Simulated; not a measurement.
# Ga8S11: the cost of one run

All numbers below are computed with an electronic-structure code (DFT PBE, plane waves, PAW, scalar-relativistic, no spin polarisation).

## 1. The structure to begin with

The cell holds 19 atoms (Ga8S11): a = 6.419 Å, b = 12.864 Å, c = 7.047 Å, α = 63.35°, β = 90.00°, γ = 119.93°.

The empty site lies at (9.36, -2.60, 0.02) Å, and S5 starts at (5.59, -2.66, -0.09) Å. All atoms were shaken by about 0.02 Å to break the symmetry.

Structure file:

```xyz
19
Lattice="0.0000 6.4185 0.0000 11.1479 -6.4185 0.0000 3.6473 0.0000 -6.0295" Properties=species:S:1:pos:R:3 pbc="T T T"
Ga    3.6478    2.5774   -5.2483
Ga    1.8240    3.8184   -2.2738
Ga    5.4373   -0.4498   -5.3081
Ga    3.6424    0.4129   -2.3398
S     5.5919   -2.6626   -0.0905
S     7.3835    2.6752   -3.1004
S     5.5594   -0.5524   -2.9896
S     3.7794    0.5862   -0.0126
S     5.5565    3.7654   -5.9851
S     3.7028    2.6642   -2.9448
Ga    9.2150   -0.6346   -5.2749
Ga    7.4237    0.6093   -2.2552
Ga   11.0388   -3.6859   -5.3105
Ga    9.2011   -2.7323   -2.3379
S    11.1391   -5.8613   -0.1020
S    12.9730   -0.5350   -3.1399
S    11.1358   -3.8203   -3.0425
S    11.1045    0.5699   -6.0177
S     9.2769   -0.5442   -2.9780
```

## 2. The band

crystal.atoms is the first end and neb.final_atoms the second, which differs in S5 alone.

The input, input.yaml:

```yaml
crystal:
  lattice:
    - [-2.9e-07, 6.418523, -1.7e-07]
    - [11.14785629, -6.4185225, 1.7e-07]
    - [3.647287, 0.0, -6.029517]
  atoms:
    - { symbol: Ga, position: [0.44400125, 0.04244255, 0.87042659] }
    - { symbol: Ga, position: [0.63513871, 0.04023901, 0.3771041] }
    - { symbol: Ga, position: [0.12963857, 0.1997104, 0.88035703] }
    - { symbol: Ga, position: [0.26410331, 0.19977662, 0.38805035] }
    - { symbol: S, position: [0.08187846, 0.49670367, 0.01500919] }
    - { symbol: S, position: [0.91087941, 0.494091, 0.51419644] }
    - { symbol: S, position: [0.25040937, 0.33647417, 0.49582613] }
    - { symbol: S, position: [0.42968082, 0.33834365, 0.00208518] }
    - { symbol: S, position: [0.76032256, 0.17367154, 0.99262887] }
    - { symbol: S, position: [0.58744106, 0.17236037, 0.48840101] }
    - { symbol: Ga, position: [0.44151132, 0.5403855, 0.87484858] }
    - { symbol: Ga, position: [0.63849217, 0.54356459, 0.37401876] }
    - { symbol: Ga, position: [0.12779007, 0.70205718, 0.88075014] }
    - { symbol: Ga, position: [0.27281832, 0.69850458, 0.38774999] }
    - { symbol: S, position: [0.08050212, 0.9936838, 0.01691118] }
    - { symbol: S, position: [0.90999287, 0.99334622, 0.52075755] }
    - { symbol: S, position: [0.23862216, 0.83382487, 0.50459851] }
    - { symbol: S, position: [0.75838023, 0.66958268, 0.99803489] }
    - { symbol: S, position: [0.58579798, 0.67057759, 0.49390151] }
kpoints:
  mp_grid: { grid: [3, 2, 2] }
magnetization:
  spin_polarized: false
scf:
  occupations: { method: fermi_dirac, width: 0.05 }
hamiltonian:
  pseudopotentials: { kind: paw }
  xc: pbe
basis:
  ecutwfc: 420
neb:
  images: 3
  relax_end_points: true
  climbing: true
  f_tol: 0.05
  max_iterations: 40
  order_check: false
  final_atoms:
    - { symbol: Ga, position: [0.44400125, 0.04244255, 0.87042659] }
    - { symbol: Ga, position: [0.63513871, 0.04023901, 0.3771041] }
    - { symbol: Ga, position: [0.12963857, 0.1997104, 0.88035703] }
    - { symbol: Ga, position: [0.26410331, 0.19977662, 0.38805035] }
    - { symbol: S, position: [0.43515411, 0.84044717, -0.00276086] }
    - { symbol: S, position: [0.91087941, 0.494091, 0.51419644] }
    - { symbol: S, position: [0.25040937, 0.33647417, 0.49582613] }
    - { symbol: S, position: [0.42968082, 0.33834365, 0.00208518] }
    - { symbol: S, position: [0.76032256, 0.17367154, 0.99262887] }
    - { symbol: S, position: [0.58744106, 0.17236037, 0.48840101] }
    - { symbol: Ga, position: [0.44151132, 0.5403855, 0.87484858] }
    - { symbol: Ga, position: [0.63849217, 0.54356459, 0.37401876] }
    - { symbol: Ga, position: [0.12779007, 0.70205718, 0.88075014] }
    - { symbol: Ga, position: [0.27281832, 0.69850458, 0.38774999] }
    - { symbol: S, position: [0.08050212, 0.9936838, 0.01691118] }
    - { symbol: S, position: [0.90999287, 0.99334622, 0.52075755] }
    - { symbol: S, position: [0.23862216, 0.83382487, 0.50459851] }
    - { symbol: S, position: [0.75838023, 0.66958268, 0.99803489] }
    - { symbol: S, position: [0.58579798, 0.67057759, 0.49390151] }
```

Started as:

```console
$ dft run input.yaml --threads 4 --pin off --max-ram 8192MiB --backend cpu --events-out ev --progress --plain --runs-dir out
```

What time and memory should one allow on 4 threads of AMD EPYC 7R43 (Zen 3), shared host?

About 20 min, with a peak of 2.2 GiB.
